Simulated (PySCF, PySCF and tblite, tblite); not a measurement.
# acetoxyacetic acid (C₄H₆O₄): a path driven as rotation about a bond, and NMR exchange

Aim: the barrier and rate of rotation about a bond in acetoxyacetic acid (C₄H₆O₄) (`CC(=O)OCC(=O)O`), and what it does to NMR lines.

Computed with tblite 0.8.0 (tight binding) and PySCF 2.14.0 (DFT, with response routines of our own); each step states its level. Atoms count from 0 throughout.

## Step 1: The starting structure

14 atoms, charge 0, multiplicity 1; geometry from: force field or distance geometry start.

Bonds of the start (Å): C0–C1 1.49, C0–H10 1.10, C0–H8 1.09, C0–H9 1.10, C1–O2 1.23, C1–O3 1.37, C4–C5 1.51, C4–H11 1.09, C4–H12 1.09, C5–O6 1.22, C5–O7 1.36, O3–C4 1.42, O7–H13 0.98.

## Step 2: GFN2-xTB relaxation, start minimum

The job: settings as JSON, then the geometry in Å.

```
{"job": {"xc": "GFN2-xTB", "basis": "xTB", "kind": "relax"}, "charge": 0, "multiplicity": 1}
C     -2.454100    -0.262500     0.464700
C     -1.120100    -0.439400    -0.170900
O     -0.674200    -1.512600    -0.575500
O     -0.455200     0.752800    -0.218500
C      0.874800     0.647600    -0.715600
C      1.839100     0.029300     0.267300
O      1.622800    -0.259900     1.430200
O      3.078600    -0.152800    -0.253700
H     -2.344800     0.135800     1.478100
H     -2.972400    -1.228700     0.533400
H     -3.071000     0.410300    -0.149800
H      1.211000     1.666300    -0.927700
H      0.881100     0.087000    -1.652700
H      3.583500    -0.574500     0.468600
```

Run with:

```console
OMP_NUM_THREADS=1 python ens_run.py task.json out
```

This one command runs the whole study; its stages follow in the order run.

The program printed:

```text
step      E/eV     max force
  0    -759.15604    2.491
  1    -759.19583    2.891
  2    -759.26513    0.361
  3    -759.27467    0.342
  4    -759.29180    0.272
  5    -759.29786    0.395
  6    -759.30365    0.172
  7    -759.30553    0.087
  8    -759.30641    0.068
  9    -759.30712    0.062
 10    -759.30762    0.050
 11    -759.30795    0.044
 12    -759.30824    0.040
 13    -759.30848    0.033
 14    -759.30864    0.028
 15    -759.30876    0.031
 16    -759.30888    0.028
 17    -759.30899    0.028
 18    -759.30908    0.023
 19    -759.30915    0.022
 20    -759.30922    0.023
 21    -759.30929    0.023
 22    -759.30937    0.025
 23    -759.30945    0.029
 24    -759.30954    0.033
 25    -759.30968    0.038
 26    -759.30983    0.034
 27    -759.31000    0.028
 28    -759.31015    0.027
 29    -759.31029    0.040
 30    -759.31044    0.044
 31    -759.31058    0.036
 32    -759.31072    0.025
 33    -759.31085    0.029
 34    -759.31099    0.031
 35    -759.31109    0.023
 36    -759.31115    0.017
 37    -759.31117    0.015
 38    -759.31119    0.014
 39    -759.31122    0.013
 40    -759.31125    0.017
 41    -759.31129    0.023
 42    -759.31134    0.024
 43    -759.31139    0.019
 44    -759.31143    0.019
 45    -759.31147    0.019
 46    -759.31152    0.023
 47    -759.31160    0.028
 48    -759.31168    0.023
 49    -759.31176    0.021
 50    -759.31183    0.024
 51    -759.31194    0.033
 52    -759.31210    0.046
 53    -759.31230    0.046
 54    -759.31249    0.031
 55    -759.31260    0.027
 56    -759.31267    0.028
 57    -759.31275    0.028
 58    -759.31285    0.026
 59    -759.31293    0.022
 60    -759.31298    0.015
 61    -759.31301    0.015
 62    -759.31303    0.016
 63    -759.31306    0.017
 64    -759.31313    0.024
 65    -759.31319    0.034
 66    -759.31326    0.020
 67    -759.31333    0.021
 68    -759.31338    0.018
 69    -759.31342    0.017
 70    -759.31347    0.030
 71    -759.31352    0.036
 72    -759.31358    0.020
 73    -759.31365    0.021
 74    -759.31370    0.021
 75    -759.31379    0.023
 76    -759.31389    0.028
 77    -759.31399    0.033
 78    -759.31408    0.029
 79    -759.31416    0.018
 80    -759.31424    0.022
 81    -759.31432    0.029
 82    -759.31444    0.031
 83    -759.31453    0.026
 84    -759.31459    0.020
 85    -759.31462    0.027
 86    -759.31467    0.027
 87    -759.31476    0.022
 88    -759.31490    0.025
 89    -759.31496    0.026
 90    -759.31504    0.020
 91    -759.31508    0.018
 92    -759.31512    0.015
 93    -759.31515    0.015
 94    -759.31517    0.011
 95    -759.31518    0.009
 96    -759.31519    0.006
 97    -759.31519    0.005
 98    -759.31520    0.006
 99    -759.31520    0.005
100    -759.31520    0.004
101    -759.31521    0.003
102    -759.31521    0.003
103    -759.31521    0.005
104    -759.31521    0.005
105    -759.31521    0.005
106    -759.31522    0.006
107    -759.31523    0.007
108    -759.31523    0.007
109    -759.31524    0.008
110    -759.31525    0.010
111    -759.31526    0.010
112    -759.31528    0.013
113    -759.31531    0.014
114    -759.31534    0.014
115    -759.31536    0.012
116    -759.31538    0.018
117    -759.31541    0.015
118    -759.31545    0.016
119    -759.31551    0.017
120    -759.31559    0.017
121    -759.31566    0.015
122    -759.31569    0.012
123    -759.31571    0.012
124    -759.31572    0.007
125    -759.31572    0.007
126    -759.31573    0.006
127    -759.31573    0.005
128    -759.31573    0.002
```

Relaxing gained 0.160 eV and moved the atoms by 0.21 Å on average (rms).

## Step 3: Relaxed scan, rotation

The job: settings as JSON, then the geometry in Å.

```
{"job": {"xc": "GFN2-xTB", "basis": "xTB", "coordinate": [["t", [4, 5, 7, 13], 0.5], ["t", [6, 5, 7, 13], 0.5]], "kind": "drive"}, "charge": 0, "multiplicity": 1}
C     -2.424986    -0.274934     0.485991
C     -1.076658    -0.470186    -0.141879
O     -0.579499    -1.520453    -0.441961
O     -0.465981     0.715691    -0.345735
C      0.867274     0.639450    -0.803539
C      1.773891     0.072902     0.281225
O      1.447767    -0.116329     1.416481
O      2.994517    -0.172151    -0.196097
H     -2.288671    -0.228992     1.565062
H     -3.068782    -1.116263     0.248589
H     -2.863107     0.659982     0.151049
H      1.176554     1.657365    -1.047652
H      0.944962     0.000340    -1.690546
H      3.562041    -0.547490     0.496845
```

The program printed:

```text
point  coordinate     E/eV
  0    -74.200     -759.28370
  1    -59.600     -759.19572
  2    -44.800     -759.07111
  3    -29.700     -758.93800
  4    -14.300     -758.82945
  5      1.300     -758.85253
  6     16.700     -758.87133
  7     32.300     -758.95557
  8     47.200     -759.05937
  9     61.900     -759.13867
 10     76.600     -759.18580
 11     91.300     -759.19656
```

The highest point is number 4, 10.5 kcal/mol above the first.

## Step 4: Nudged elastic band, leg 1

The job, as its differences from that of step 3:

```diff
@@ -1,2 +1,2 @@
-{"job": {"xc": "GFN2-xTB", "basis": "xTB", "coordinate": [["t", [4, 5, 7, 13], 0.5], ["t", [6, 5, 7, 13], 0.5]], "kind": "drive"}, "charge": 0, "multiplicity": 1}
+{"job": {"xc": "GFN2-xTB", "basis": "xTB", "kind": "neb"}, "charge": 0, "multiplicity": 1}
 C     -2.424986    -0.274934     0.485991
```

The program printed:

```text
image   E - E0 / eV
  0       0.0000
  1       0.0065
  2       0.1412
  3       0.2999
  4       0.1736
  5       0.1438
  6       0.1147
```

The highest point is number 3, 6.9 kcal/mol above the first.

## Step 5: Saddle search, leg 1

The job: settings as JSON, then the geometry in Å.

```
{"job": {"xc": "GFN2-xTB", "basis": "xTB", "kind": "saddle"}, "charge": 0, "multiplicity": 1}
C     -2.322735    -0.358535     0.415986
C     -0.884031    -0.407558     0.004567
O     -0.169217    -1.376674     0.023637
O     -0.441715     0.792002    -0.405659
C      0.938611     0.825270    -0.743545
C      1.788882     0.366705     0.461145
O      1.702743     0.906707     1.522536
O      2.653559    -0.622166     0.238999
H     -2.360821    -0.222701     1.495758
H     -2.808372    -1.298760     0.171118
H     -2.823057     0.477587    -0.061910
H      1.161276     1.872740    -0.956659
H      1.119948     0.206915    -1.630980
H      2.444930    -1.161531    -0.534994
```

The program printed:

```text
step      E/eV     max force
  0    -759.01587   0.0615
  1    -759.01519   0.1307
  2    -759.01644   0.0381
  3    -759.01590   0.0415
  4    -759.01535   0.0493
  5    -759.01444   0.1362
  6    -759.01521   0.0239
  7    -759.01485   0.0314
  8    -759.01454   0.0396
  9    -759.01430   0.0385
 10    -759.01397   0.0710
 11    -759.01399   0.0268
 12    -759.01386   0.0206
 13    -759.01322   0.1555
 14    -759.01377   0.0230
 15    -759.01368   0.0178
 16    -759.01359   0.0251
 17    -759.01350   0.0578
 18    -759.01358   0.0103
 19    -759.01356   0.0152
 20    -759.01355   0.0152
 21    -759.01356   0.0024
lowest wavenumbers (cm-1): -24.0 65.2 71.9 91.9 231.2 288.9
```

Point group C1; 1 imaginary mode, 24i cm⁻¹, carried by O7, O6, H13. It was not shown to link both ends.

## Step 6: Saddle search, leg 1

The job: settings as JSON, then the geometry in Å.

```
{"job": {"xc": "GFN2-xTB", "basis": "xTB", "kind": "saddle"}, "charge": 0, "multiplicity": 1}
C     -2.414028    -0.230574     0.474813
C     -1.063649    -0.431920    -0.144230
O     -0.553644    -1.486437    -0.410772
O     -0.460377     0.751512    -0.379124
C      0.894988     0.672185    -0.765432
C      1.756964     0.227622     0.410176
O      1.341054     0.031263     1.507710
O      3.075543     0.148070     0.074243
H     -2.277887    -0.182532     1.554719
H     -3.063060    -1.068713     0.238344
H     -2.842947     0.707522     0.136752
H      1.199919     1.667473    -1.092895
H      1.027798    -0.045345    -1.584819
H      3.379326    -0.760125    -0.019486
```

The program printed:

```text
step      E/eV     max force
  0    -758.82945   0.4558
  1    -758.90063   0.6950
  2    -758.94602   1.3460
  3    -758.89269   0.5701
  4    -758.87949   0.5239
  5    -758.86423   0.5014
  6    -758.82923   0.5114
  7    -758.79968   0.6909
  8    -758.76833   1.0647
  9    -758.76976   1.1254
 10    -758.79445   0.5441
 11    -758.80334   0.1430
 12    -758.80722   0.3359
 13    -758.80591   0.0469
 14    -758.80940   0.0905
 15    -758.80742   0.0220
 16    -758.80963   0.0228
 17    -758.81189   0.0305
 18    -758.81421   0.0329
 19    -758.81658   0.0326
 20    -758.81900   0.0333
 21    -758.82154   0.0284
 22    -758.82483   0.0528
 23    -758.82850   0.0631
 24    -758.83215   0.0520
 25    -758.83704   0.0767
 26    -758.84186   0.0728
 27    -758.84746   0.1554
 28    -758.84453   0.0398
 29    -758.84771   0.0475
 30    -758.85035   0.0804
 31    -758.85233   0.0457
 32    -758.85313   0.1866
 33    -758.85316   0.0221
 34    -758.85365   0.0576
 35    -758.85344   0.0075
 36    -758.85367   0.0097
 37    -758.85370   0.0073
 38    -758.85370   0.0010
lowest wavenumbers (cm-1): -504.8 57.4 75.1 105.4 135.7 211.1
```

Point group C1; 1 imaginary mode, 505i cm⁻¹, carried by H13. Steps downhill from it reached both ends.

## Step 7: Shieldings, start: PBE0/pcSseg-1

The job: settings as JSON, then the geometry in Å.

```
{"job": {"kind": "nmr", "xc": "PBE0", "basis": "pcSseg-1", "pop": false}, "charge": 0, "multiplicity": 1}
C     -2.424986    -0.274934     0.485991
C     -1.076658    -0.470186    -0.141879
O     -0.579499    -1.520453    -0.441961
O     -0.465981     0.715691    -0.345735
C      0.867274     0.639450    -0.803539
C      1.773891     0.072902     0.281225
O      1.447767    -0.116329     1.416481
O      2.994517    -0.172151    -0.196097
H     -2.288671    -0.228992     1.565062
H     -3.068782    -1.116263     0.248589
H     -2.863107     0.659982     0.151049
H      1.176554     1.657365    -1.047652
H      0.944962     0.000340    -1.690546
H      3.562041    -0.547490     0.496845
```

The program printed:

```text
coarse grid: 12408 points
cycle   1  E = -456.0569903428  dE =  1.535e+00  |g| = 1.229e+00  |ddm| = 3.324e+00
cycle   2  E = -455.4217869221  dE =  6.352e-01  |g| = 2.227e+00  |ddm| = 2.230e+00
cycle   3  E = -456.3122757023  dE = -8.905e-01  |g| = 3.456e-01  |ddm| = 1.645e+00
cycle   4  E = -456.3328749430  dE = -2.060e-02  |g| = 1.047e-01  |ddm| = 2.601e-01
cycle   5  E = -456.3345960786  dE = -1.721e-03  |g| = 2.415e-02  |ddm| = 6.288e-02
cycle   6  E = -456.3347219251  dE = -1.258e-04  |g| = 5.563e-03  |ddm| = 1.863e-02
cycle   7  E = -456.3347275604  dE = -5.635e-06  |g| = 1.734e-03  |ddm| = 4.096e-03
final grid: 121896 points
cycle   8  E = -456.4228423513  dE = -1.349e-05  |g| = 1.642e-02  |ddm| = 2.363e-02
cycle   9  E = -456.4227616860  dE =  8.067e-05  |g| = 2.693e-02  |ddm| = 2.389e-02
cycle  10  E = -456.4228876990  dE = -1.260e-04  |g| = 3.011e-03  |ddm| = 1.586e-02
cycle  11  E = -456.4228893265  dE = -1.628e-06  |g| = 3.742e-04  |ddm| = 1.826e-03
cycle  12  E = -456.4228893483  dE = -2.174e-08  |g| = 1.302e-04  |ddm| = 2.933e-04
cycle  13  E = -456.4228893519  dE = -3.593e-09  |g| = 2.698e-05  |ddm| = 1.003e-04
cycle  14  E = -456.4228893520  dE = -8.674e-11  |g| = 1.678e-05  |ddm| = 2.662e-05
converged SCF energy = -456.4228893520

GIAO shielding tensors (ppm)
atom      isotropic    diamagn.    paramagn.     s11        s22        s33       span
  0 C      164.082     249.196     -85.114    143.876    154.822    193.548     49.671
  1 C        9.724     251.993    -242.269    -95.096     51.643     72.625    167.721
  2 O     -114.021     404.799    -518.820   -399.917   -242.782    300.636    700.553
  3 O      134.569     402.580    -268.011    -42.388    216.840    229.256    271.644
  4 C      123.063     248.076    -125.013     94.806    114.432    159.952     65.146
  5 C       13.462     253.436    -239.974    -92.106     58.067     74.425    166.530
  6 O      -98.171     405.694    -503.865   -357.325   -229.635    292.447    649.772
  7 O      137.289     390.088    -252.799    -16.276    169.477    258.666    274.942
  8 H       29.143      28.931       0.212     25.820     27.665     33.944      8.123
  9 H       29.745      27.590       2.155     25.767     28.015     35.454      9.687
 10 H       29.513      28.952       0.562     25.315     29.111     34.114      8.800
 11 H       27.373      28.698      -1.326     23.115     27.394     31.609      8.494
 12 H       26.668      30.511      -3.843     22.923     26.375     30.706      7.782
 13 H       25.404      29.458      -4.054     19.683     22.316     34.213     14.531
```

Run time: 14 s. Hardware: 1 thread of Arm Neoverse V2, shared host; peak memory 0.75 GiB.

This run: HOMO -8.12 eV, LUMO 0.12 eV; dipole 1.91 D.

## Step 8: Shieldings, saddle of leg 1: PBE0/pcSseg-1

The job: settings as JSON, then the geometry in Å.

```
{"job": {"kind": "nmr", "xc": "PBE0", "basis": "pcSseg-1", "pop": false}, "charge": 0, "multiplicity": 1}
C     -2.295674    -0.391800     0.384401
C     -0.843239    -0.353081     0.025256
O     -0.065336    -1.271832     0.122787
O     -0.466209     0.848852    -0.418974
C      0.916475     0.952099    -0.746250
C      1.769843     0.319313     0.368993
O      1.686234     0.658001     1.508009
O      2.682502    -0.576769    -0.083623
H     -2.385581    -0.174270     1.447722
H     -2.695162    -1.385134     0.201629
H     -2.842479     0.360098    -0.175542
H      1.129294     2.019720    -0.818203
H      1.116234     0.453877    -1.700224
H      2.293097    -1.459074    -0.115980
```

The program printed:

```text
coarse grid: 12408 points
cycle   1  E = -456.0313770789  dE =  1.538e+00  |g| = 1.241e+00  |ddm| = 3.320e+00
cycle   2  E = -455.4107103343  dE =  6.207e-01  |g| = 2.224e+00  |ddm| = 2.091e+00
cycle   3  E = -456.2937768835  dE = -8.831e-01  |g| = 3.174e-01  |ddm| = 1.533e+00
cycle   4  E = -456.3109330562  dE = -1.716e-02  |g| = 1.060e-01  |ddm| = 2.456e-01
cycle   5  E = -456.3126907005  dE = -1.758e-03  |g| = 2.524e-02  |ddm| = 6.348e-02
cycle   6  E = -456.3128150256  dE = -1.243e-04  |g| = 8.711e-03  |ddm| = 1.885e-02
cycle   7  E = -456.3128259174  dE = -1.089e-05  |g| = 4.037e-03  |ddm| = 6.890e-03
cycle   8  E = -456.3128288097  dE = -2.892e-06  |g| = 8.601e-04  |ddm| = 2.779e-03
final grid: 121896 points
cycle   9  E = -456.4017708772  dE = -1.416e-05  |g| = 1.605e-02  |ddm| = 2.348e-02
cycle  10  E = -456.4016948847  dE =  7.599e-05  |g| = 2.620e-02  |ddm| = 2.259e-02
cycle  11  E = -456.4018146377  dE = -1.198e-04  |g| = 2.817e-03  |ddm| = 1.477e-02
cycle  12  E = -456.4018160639  dE = -1.426e-06  |g| = 3.589e-04  |ddm| = 1.721e-03
cycle  13  E = -456.4018160831  dE = -1.928e-08  |g| = 1.357e-04  |ddm| = 2.730e-04
cycle  14  E = -456.4018160869  dE = -3.769e-09  |g| = 2.973e-05  |ddm| = 1.053e-04
cycle  15  E = -456.4018160870  dE = -1.268e-10  |g| = 1.366e-05  |ddm| = 2.356e-05
converged SCF energy = -456.4018160870

GIAO shielding tensors (ppm)
atom      isotropic    diamagn.    paramagn.     s11        s22        s33       span
  0 C      164.768     249.239     -84.470    146.566    154.265    193.474     46.909
  1 C        6.363     253.842    -247.479    -90.176     34.627     74.638    164.813
  2 O     -104.282     407.061    -511.343   -363.800   -218.720    269.673    633.472
  3 O      107.794     401.306    -293.512    -58.381    175.909    205.854    264.236
  4 C      115.197     246.832    -131.635     92.484    117.766    135.340     42.856
  5 C        7.817     252.870    -245.053   -102.272     56.600     69.125    171.397
  6 O     -188.255     403.483    -591.738   -517.475   -339.407    292.117    809.591
  7 O      166.298     393.861    -227.563     67.986    181.621    249.288    181.302
  8 H       29.272      28.468       0.804     26.167     27.298     34.350      8.183
  9 H       29.663      28.058       1.604     25.686     28.070     35.231      9.545
 10 H       29.523      28.949       0.575     25.260     28.980     34.330      9.071
 11 H       27.236      28.832      -1.596     24.787     26.275     30.647      5.860
 12 H       27.280      30.872      -3.592     23.796     26.647     31.398      7.602
 13 H       26.676      33.147      -6.472     19.581     24.807     35.640     16.059
```

Wall time 19 s (1 thread of Arm Neoverse V2, shared host); peak memory 0.77 GiB.

Key values: HOMO -8.12 eV, LUMO -0.56 eV; dipole 3.61 D.

Orbitals, density, ELF and potential are computed afterwards from the orbital file.

Frontier orbitals at PBE0/pcSseg-1, with the share of their density that lies nearest to each atom:

```csv
orbital,energy (eV),lies on
HOMO,-8.12,O6 67 %; O7 10 %; C4 8 %
LUMO,-0.56,C5 33 %; O6 21 %; C1 12 %
```

ELF in a plane through or near 7 of the atoms.

Ten even steps from ' ' (0.00) to '@' (1.00):
```
                                                        
                                                        
                                                        
                ::**##--                                
              ..%%@@@@%%::    ....                      
              --@@@@@@@@==  --++++..    --::            
              ..##@@@@%%====%%@@%%::  **@@@@@@::        
                ::**--..++##++%%##....@@@@@@@@++        
                ::##++::++##==##++..--@@@@@@@@==        
            ....--%%@@##----####==****--##%%++..        
        --******##++++--  ..==::..%%##==::**--..        
      ..++%%%%++####--....**####++++++++%%%%**::        
      ..++%%%%****++..  ==%%####++....++%%%%##::        
        ==**%%%%##++    ==##%%%%**..  ::++**++..        
          ::::--++==    ..==****++..                    
                ..        ..::::..                      
                                                        
                                                        
                                                        
                                                        
```
The map spans 10.9 Å across and 9.1 Å up, centred on the molecule. Atoms in the plane (x, y in Å): C0 (2.4, -0.1), C1 (0.9, -0.2), O3 (0.3, 1.0), C4 (-1.1, 1.0), O7 (-2.6, -0.9), H10 (2.7, 0.9), H11 (-1.5, 1.9).

log10 of the density (e/Å³) in the same plane.

Ten even steps from ' ' (-4.0) to '@' (1.4):
```
                                                        
                                                        
                ..::::::....                            
            ..::----==----::::::..                      
            ::--==++++++==--------::..........          
          ..::--++**##**++++++++++==--------::..        
          ..--==++##############**++==++++++==--::..    
        ..::--==++##%%%%##%%@@%%##++++**##**++==::..    
        ::--====**########%%@@%%##****######**==--::    
      ..--==++++**######****################**==--::..  
    ..--==++##########******##%%@@####@@%%##**==--::..  
    ::--++**%%@@%%##******##################**==--::..  
    ::--++**%%%%%%##++++**##%%####**++******++==::::    
    ..--==++######**++++++######**++====++++==--::..    
      ..--==++++++++======++++++++==--------::::..      
        ..::--------::::----====----::........          
            ..............::::::::..                    
                                                        
                                                        
                                                        
```
The map spans 10.9 Å across and 9.1 Å up, centred on the molecule. Atoms in the plane (x, y in Å): C0 (2.4, -0.1), C1 (0.9, -0.2), O3 (0.3, 1.0), C4 (-1.1, 1.0), O7 (-2.6, -0.9), H10 (2.7, 0.9), H11 (-1.5, 1.9).

On the surface of density 0.002 e/bohr³ the electrostatic potential runs from -1.70 V near O6 to 1.97 V near H13.

[end of part 1 of 2]
